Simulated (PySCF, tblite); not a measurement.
# C3H13B3NP: geometry, infrared bands and NMR shifts

What infrared bands and NMR shifts should C3H13B3NP (`CNBPBB(C)C`) show?

Programs: tblite 0.8.0 and PySCF 2.14.0, with density-fitted response routines of our own. Each step states its level of theory. These are calculated values for one molecule in the gas phase, unless marked as measured. Atoms are numbered from 0 throughout.

## Step 1: Starting geometry

21 atoms, charge 0, multiplicity 1; geometry from: force field or distance geometry start.

Bonds of the start (Å): C0–N1 1.46, N1–B2 1.52, B2–P3 1.95, P3–B4 1.94, B4–B5 1.67, B5–C6 1.60, B5–C7 1.59, C0–H8 1.11, C0–H9 1.10, C0–H10 1.11, N1–H11 1.07, B2–H12 1.20, P3–H13 1.45, B4–H14 1.20, C6–H15 1.13, C6–H16 1.11, C6–H17 1.09, C7–H18 1.10, C7–H19 1.12, C7–H20 1.13.

## Step 2: Relaxing the molecule with GFN2-xTB

The job: settings as JSON, then the geometry in Å.

```
{"job": {"kind": "relax", "xc": "GFN2-xTB", "basis": "xTB"}, "charge": 0, "multiplicity": 1}
C      4.086600     0.349900    -0.132800
N      3.511400    -0.963700    -0.389100
B      2.174600    -1.089800     0.314600
P      0.491700    -1.150600    -0.659300
B     -0.773500    -0.104100     0.373800
B     -2.360100     0.094300    -0.099700
C     -2.899500     1.604400    -0.127300
C     -3.421600    -0.982300     0.381400
H      4.620700     0.707000    -1.041400
H      4.782200     0.297500     0.715000
H      3.285400     1.090200     0.097900
H      4.144400    -1.654500     0.118500
H      2.128000    -0.703500     1.449600
H      0.740800    -0.555700    -1.957400
H     -0.299900     0.777800     1.032000
H     -3.707900     1.701500     0.653800
H     -2.082500     2.276500     0.208600
H     -3.272500     1.893600    -1.104900
H     -3.152100    -2.009500     0.112200
H     -3.613600    -0.865800     1.478000
H     -4.391700    -0.696300    -0.114400
```

Launch:

```console
> OMP_NUM_THREADS=1 python probes_run.py task.json out
```

One launch serves the whole session: the jobs run in the order shown.

The log of the run:

```text
step      E/eV     max force
  0    -600.83917    2.274
  1    -601.21729    1.730
  2    -601.58267    1.416
  3    -601.71117    0.876
  4    -601.78133    0.547
  5    -601.82289    0.486
  6    -601.87581    0.485
  7    -601.91959    0.490
  8    -601.96283    0.517
  9    -602.00810    0.481
 10    -602.06044    0.636
 11    -602.11596    0.754
 12    -602.16372    0.630
 13    -602.19565    0.413
 14    -602.21748    0.319
 15    -602.23473    0.381
 16    -602.25000    0.428
 17    -602.26421    0.287
 18    -602.27684    0.275
 19    -602.28795    0.345
 20    -602.29856    0.401
 21    -602.31013    0.286
 22    -602.32343    0.306
 23    -602.33584    0.317
 24    -602.35335    0.461
 25    -602.37102    0.428
 26    -602.38771    0.289
 27    -602.40188    0.312
 28    -602.41431    0.311
 29    -602.42767    0.398
 30    -602.44392    0.324
 31    -602.46126    0.351
 32    -602.47975    0.423
 33    -602.50538    0.514
 34    -602.54706    0.654
 35    -602.60672    0.975
 36    -602.69105    0.973
 37    -602.71451    2.396
 38    -602.84840    0.773
 39    -602.91865    0.795
 40    -602.99206    1.032
 41    -603.05145    1.293
 42    -603.08664    0.917
 43    -603.13830    0.536
 44    -603.17266    0.517
 45    -603.19366    0.306
 46    -603.21489    0.352
 47    -603.23825    0.427
 48    -603.25848    0.348
 49    -603.27969    0.377
 50    -603.30185    0.370
 51    -603.32948    0.423
 52    -603.35125    0.486
 53    -603.37135    0.378
 54    -603.38702    0.286
 55    -603.40165    0.343
 56    -603.41355    0.314
 57    -603.42248    0.234
 58    -603.42858    0.159
 59    -603.43295    0.154
 60    -603.43634    0.174
 61    -603.44099    0.243
 62    -603.44503    0.205
 63    -603.44869    0.173
 64    -603.45161    0.135
 65    -603.45421    0.110
 66    -603.45660    0.131
 67    -603.45926    0.138
 68    -603.46221    0.119
 69    -603.46498    0.127
 70    -603.46753    0.117
 71    -603.47013    0.119
 72    -603.47296    0.115
 73    -603.47563    0.117
 74    -603.47758    0.103
 75    -603.47892    0.082
 76    -603.48015    0.076
 77    -603.48181    0.129
 78    -603.48374    0.120
 79    -603.48551    0.086
 80    -603.48724    0.109
 81    -603.48914    0.112
 82    -603.49076    0.077
 83    -603.49175    0.069
 84    -603.49243    0.064
 85    -603.49314    0.052
 86    -603.49398    0.059
 87    -603.49477    0.057
 88    -603.49531    0.047
 89    -603.49573    0.049
 90    -603.49629    0.054
 91    -603.49713    0.077
 92    -603.49815    0.077
 93    -603.49892    0.074
 94    -603.49936    0.049
 95    -603.49968    0.042
 96    -603.50012    0.044
 97    -603.50050    0.042
 98    -603.50079    0.036
 99    -603.50098    0.037
100    -603.50117    0.032
101    -603.50139    0.032
102    -603.50162    0.032
103    -603.50180    0.032
104    -603.50193    0.038
105    -603.50207    0.040
106    -603.50226    0.034
107    -603.50250    0.031
108    -603.50274    0.030
109    -603.50295    0.034
110    -603.50313    0.034
111    -603.50332    0.030
112    -603.50352    0.033
113    -603.50367    0.025
114    -603.50376    0.020
115    -603.50382    0.017
116    -603.50390    0.028
117    -603.50403    0.033
118    -603.50420    0.029
119    -603.50437    0.028
120    -603.50454    0.026
121    -603.50471    0.024
122    -603.50488    0.028
123    -603.50503    0.029
124    -603.50516    0.034
125    -603.50530    0.022
126    -603.50542    0.023
127    -603.50554    0.023
128    -603.50568    0.028
129    -603.50585    0.035
130    -603.50608    0.031
131    -603.50637    0.030
132    -603.50666    0.039
133    -603.50688    0.035
134    -603.50705    0.023
135    -603.50719    0.033
136    -603.50730    0.021
137    -603.50740    0.025
138    -603.50747    0.019
139    -603.50753    0.016
140    -603.50758    0.021
141    -603.50766    0.028
142    -603.50776    0.031
143    -603.50793    0.036
144    -603.50817    0.045
145    -603.50843    0.038
146    -603.50870    0.035
147    -603.50902    0.039
148    -603.50946    0.050
149    -603.51005    0.069
150    -603.51062    0.056
151    -603.51099    0.040
152    -603.51124    0.037
153    -603.51132    0.052
154    -603.51151    0.027
155    -603.51159    0.018
156    -603.51168    0.014
157    -603.51173    0.016
158    -603.51177    0.014
159    -603.51180    0.012
160    -603.51184    0.012
161    -603.51187    0.014
162    -603.51190    0.012
163    -603.51192    0.008
```

Hardware: 1 thread of Arm Neoverse N1, shared host.

Step by step: (not every step is listed)

```csv
step,energy from step 0 (eV),largest force (eV/Å)
0,0.0000,2.2736
1,-0.3781,1.7300
2,-0.7435,1.4156
3,-0.8720,0.8761
4,-0.9422,0.5474
5,-0.9837,0.4865
6,-1.0366,0.4848
7,-1.0804,0.4904
8,-1.1237,0.5170
23,-1.4967,0.3174
38,-2.0092,0.7727
53,-2.5322,0.3781
68,-2.6230,0.1195
83,-2.6526,0.0693
98,-2.6616,0.0360
113,-2.6645,0.0250
128,-2.6665,0.0280
143,-2.6688,0.0362
158,-2.6726,0.0142
159,-2.6726,0.0120
160,-2.6727,0.0120
161,-2.6727,0.0141
162,-2.6727,0.0124
163,-2.6728,0.0081
```

Distances of close pairs at the start and the end, largest changes first:

```csv
bond,before (Å),after (Å),change (Å)
N1–B2,1.516,1.382,-0.134
P3–B4,1.940,1.841,-0.098
B2–P3,1.945,1.874,-0.071
P3–H13,1.449,1.392,-0.058
N1–H11,1.066,1.011,-0.054
C6–H15,1.128,1.090,-0.039
C7–H20,1.126,1.088,-0.038
B4–B5,1.668,1.638,-0.030
```

The end geometry stands in the next job.

## Step 3: Harmonic vibrations with GFN2-xTB

The job: settings as JSON, then the geometry in Å.

```
{"job": {"kind": "ir", "xc": "GFN2-xTB", "basis": "xTB"}, "charge": 0, "multiplicity": 1}
C      4.197106     0.426380    -0.318742
N      2.895791    -0.195222    -0.405977
B      2.061368    -0.553304     0.635748
P      0.437507    -1.421717     0.287334
B     -0.885579    -0.445749     1.116662
B     -2.248768     0.044191     0.351888
C     -2.448187     1.537056    -0.156518
C     -3.446503    -0.954085     0.046365
H      4.974870    -0.241321    -0.701086
H      4.414662     0.655462     0.721727
H      4.224812     1.354169    -0.897219
H      2.632258    -0.392888    -1.362229
H      2.391149    -0.347508     1.740725
H      0.256831    -1.231403    -1.079482
H     -0.667465    -0.269659     2.261890
H     -3.390447     1.944416     0.209001
H     -1.656720     2.227301     0.129072
H     -2.519490     1.552028    -1.244468
H     -3.087910    -1.870861    -0.420191
H     -3.915798    -1.262518     0.980600
H     -4.228405    -0.537824    -0.586165
```

The log of the run:

```text
mode    cm-1     km/mol
  1     -29.7      0.18
  2      24.6      1.24
  3      40.7      1.03
  4      72.9      2.70
  5      83.0      1.91
  6      94.3      0.42
  7     122.9      0.65
  8     160.1      0.55
  9     188.1      0.35
 10     212.2      1.40
 11     266.7      1.51
 12     304.0      0.56
 13     353.4      1.60
 14     390.8      3.61
 15     536.1     32.63
 16     614.6     11.84
 17     627.8    119.26
 18     680.4     41.29
 19     723.8      3.03
 20     739.5     10.13
 21     789.4     23.86
 22     797.4     23.26
 23     826.8     84.52
 24     858.2     30.05
 25     862.3     11.47
 26     874.5     25.35
 27     975.5     10.85
 28     986.7     38.07
 29    1060.1     29.27
 30    1075.7     61.83
 31    1107.9     13.04
 32    1115.6    103.22
 33    1127.1     70.33
 34    1284.1     39.17
 35    1374.9     17.63
 36    1383.4      8.12
 37    1410.6     38.80
 38    1454.8    197.61
 39    1480.3      5.81
 40    1492.8      1.27
 41    1494.0      2.57
 42    1497.8     55.65
 43    1500.0      1.12
 44    1501.8      2.29
 45    2240.5    244.94
 46    2557.3    104.85
 47    2626.6    131.46
 48    2939.3     43.65
 49    2961.6     79.52
 50    2993.2     12.41
 51    2999.1     49.40
 52    3006.5     15.37
 53    3013.0     63.28
 54    3019.8     40.37
 55    3022.4     40.71
 56    3042.4     20.02
 57    3410.9     12.49
```

The strongest bands and the atoms that carry them (share of the mass-weighted mode):

```csv
cm⁻¹,km/mol,atoms
628,119.3,"H11 33 %, B2 14 %, N1 12 %, H12 11 %"
827,84.5,"H13 34 %, H14 15 %, B2 13 %"
1116,103.2,"H9 25 %, H10 15 %, N1 15 %, H12 13 %"
1455,197.6,"N1 35 %, B2 19 %, H10 14 %, H8 13 %"
2240,244.9,H13 97 %
2557,104.8,H14 92 %
2627,131.5,H12 92 %
2962,79.5,"H10 59 %, H8 36 %"
```

## Step 4: NMR shieldings: PBE0/pcSseg-1

Settings changed since step 3:

```diff
@@ -1,2 +1,2 @@
-{"job": {"kind": "ir", "xc": "GFN2-xTB", "basis": "xTB"}, "charge": 0, "multiplicity": 1}
+{"job": {"kind": "nmr", "xc": "PBE0", "basis": "pcSseg-1"}, "charge": 0, "multiplicity": 1}
 C      4.197106     0.426380    -0.318742
```

With the program's defaults for keys left out, this is: GIAO PBE0/pcSseg-1 NMR shielding, non-relativistic, gas phase.

The log of the run:

```text
coarse grid: 17264 points
cycle   1  E = -592.2155677052  dE =  5.839e-01  |g| = 5.085e-01  |ddm| = 3.926e+00
cycle   2  E = -592.2095784714  dE =  5.989e-03  |g| = 5.416e-01  |ddm| = 1.040e+00
cycle   3  E = -592.2892353125  dE = -7.966e-02  |g| = 6.247e-02  |ddm| = 5.628e-01
cycle   4  E = -592.2901131776  dE = -8.779e-04  |g| = 3.246e-02  |ddm| = 1.087e-01
cycle   5  E = -592.2903598597  dE = -2.467e-04  |g| = 7.723e-03  |ddm| = 3.125e-02
cycle   6  E = -592.2903735501  dE = -1.369e-05  |g| = 2.248e-03  |ddm| = 9.741e-03
cycle   7  E = -592.2903747162  dE = -1.166e-06  |g| = 5.351e-04  |ddm| = 2.930e-03
final grid: 160008 points
cycle   8  E = -592.3301846487  dE = -4.784e-05  |g| = 9.621e-03  |ddm| = 3.349e-02
cycle   9  E = -592.3301725144  dE =  1.213e-05  |g| = 1.194e-02  |ddm| = 1.769e-02
cycle  10  E = -592.3302082951  dE = -3.578e-05  |g| = 1.462e-03  |ddm| = 1.064e-02
cycle  11  E = -592.3302087913  dE = -4.962e-07  |g| = 2.523e-04  |ddm| = 1.283e-03
cycle  12  E = -592.3302088052  dE = -1.383e-08  |g| = 6.864e-05  |ddm| = 3.140e-04
cycle  13  E = -592.3302088065  dE = -1.346e-09  |g| = 2.475e-05  |ddm| = 1.356e-04
cycle  14  E = -592.3302088067  dE = -1.708e-10  |g| = 6.014e-06  |ddm| = 3.538e-05
converged SCF energy = -592.3302088067

GIAO shielding tensors (ppm)
atom      isotropic    diamagn.    paramagn.     s11        s22        s33       span
  0 C      147.101     238.612     -91.511    126.920    128.032    186.350     59.430
  1 N      141.322     325.916    -184.595     41.460    175.520    206.985    165.525
  2 B       63.218     201.469    -138.251     27.760     49.203    112.692     84.931
  3 P      414.117     974.163    -560.046    265.470    453.668    523.214    257.743
  4 B        8.593     199.605    -191.012   -106.212    -11.293    143.283    249.494
  5 B       -0.485     191.150    -191.635    -88.574    -36.950    124.069    212.643
  6 C      171.318     253.965     -82.647    148.682    178.049    187.223     38.541
  7 C      169.812     251.870     -82.058    148.483    178.081    182.872     34.389
  8 H       28.532      23.901       4.631     23.855     26.587     35.154     11.300
  9 H       28.516      26.524       1.991     25.213     27.454     32.879      7.666
 10 H       28.570      27.065       1.506     24.004     26.814     34.893     10.889
 11 H       27.698      37.239      -9.541     20.684     30.493     31.918     11.234
 12 H       26.261      33.038      -6.777     24.362     26.033     28.388      4.026
 13 H       28.329      36.939      -8.609     24.723     28.788     31.477      6.754
 14 H       21.731      32.136     -10.405     11.011     26.091     28.091     17.080
 15 H       30.769      29.611       1.158     26.801     29.238     36.269      9.469
 16 H       30.440      34.446      -4.006     26.940     29.522     34.857      7.917
 17 H       30.941      32.455      -1.515     27.810     29.190     35.821      8.012
 18 H       30.548      31.702      -1.154     26.944     29.586     35.113      8.169
 19 H       30.668      29.071       1.597     26.889     28.906     36.209      9.321
 20 H       30.722      29.840       0.882     27.744     29.562     34.862      7.118
```

It took 68 s on 1 thread of Arm Neoverse N1, shared host; peak memory 0.93 GiB.

Shifts follow as δ = σ(reference) − σ, with reference shieldings (ppm) from runs at the same level and on the same kind of geometry: ¹H TMS 31.72, ¹³C TMS 186.9, ¹⁵N NH3 267.7, ³¹P H3PO4 318.4, ¹¹B BF3·OEt2 100.1. The references are single molecules in the gas phase, so shifts against H2O, NH3, PH3, H3PO4 or CFCl3 are not on the usual liquid scales and can be off by tens of ppm. Atoms listed in one row are averaged.

```csv
atoms,environment,σ (ppm),δ (ppm),δ scaled to CDCl3
C0,methyl carbon bonded to N,147.1,39.8,37.0
"C6, C7",methyl carbon bonded to B,170.6,16.4,14.1
H14,"hydrogen on a boron bonded to B, P",21.73,9.99,–
H12,"hydrogen on a boron bonded to N, P",26.26,5.46,–
H11,"hydrogen on a nitrogen bonded to C, B",27.70,4.02,–
H13,hydrogen on a phosphorus bonded to 2 B,28.33,3.39,–
"H8, H9, H10",hydrogen on a methyl carbon bonded to N,28.54,3.18,3.10
"H15, H16, H17, H18, H19, H20",hydrogen on a methyl carbon bonded to B,30.68,1.04,1.08
N1,"nitrogen bonded to C, B, H",141.3,126.4,–
B5,"boron bonded to 2 C, B",-0.5,100.6,–
B4,"boron bonded to B, P, H",8.6,91.5,–
B2,"boron bonded to N, P, H",63.2,36.8,–
P3,"phosphorus bonded to 2 B, H",414.1,-95.7,–
```

The scaled column applies a straight-line fit of computed shieldings to shifts measured in CDCl3 (root-mean-square error 0.16 ppm for H, 1.9 ppm for C).

The run also stored atomic charges by several schemes (e):

```csv
atoms,Mulliken,IAO,Hirshfeld,ESP fit
C0,-0.09,-0.30,-0.05,-0.19
N1,-0.51,-0.35,-0.16,-0.38
B2,0.17,-0.10,0.07,0.21
P3,-0.19,0.24,0.01,-0.33
B4,-0.10,-0.24,0.01,-0.04
B5,0.24,0.22,0.14,0.61
"C6, C7",-0.50,-0.56,-0.19,-0.76
```

Mayer bond orders: C0–N1 0.95, N1–B2 1.36, B2–P3 1.02, P3–B4 1.24, B4–B5 1.03, B5–C6 1.05, B5–C7 1.03.

## Step 5: Summary of results

```
                                                               quantity                                   value
                              strongest single infrared mode (GFN2-xTB)                   2240 cm⁻¹, 245 km/mol
                                           zero-point energy (GFN2-xTB)                          103.5 kcal/mol
¹³C shifts against TMS (PBE0/pcSseg-1, means over atoms taken as alike)                          39.8, 16.4 ppm
 ¹H shifts against TMS (PBE0/pcSseg-1, means over atoms taken as alike)  9.99, 5.46, 4.02, 3.39, 3.18, 1.04 ppm
                                 ¹⁵N shifts against NH3 (PBE0/pcSseg-1)                               126.4 ppm
                            ¹¹B shifts against BF3·OEt2 (PBE0/pcSseg-1)                   100.6, 91.5, 36.8 ppm
                               ³¹P shifts against H3PO4 (PBE0/pcSseg-1)                               -95.7 ppm
```

In words: The optimisation took 163 steps and gained 2.673 eV; among the close pairs (by a distance rule), N1–B2 changed most, from 1.516 to 1.382 Å. The lowest mode is imaginary (30i cm⁻¹), so the xTB geometry is not a minimum. The strongest single mode, at 2240 cm⁻¹, moves mainly H13. Unscaled tight-binding wavenumbers are off by several per cent, some by more. Its intensities can rank the bands wrongly.
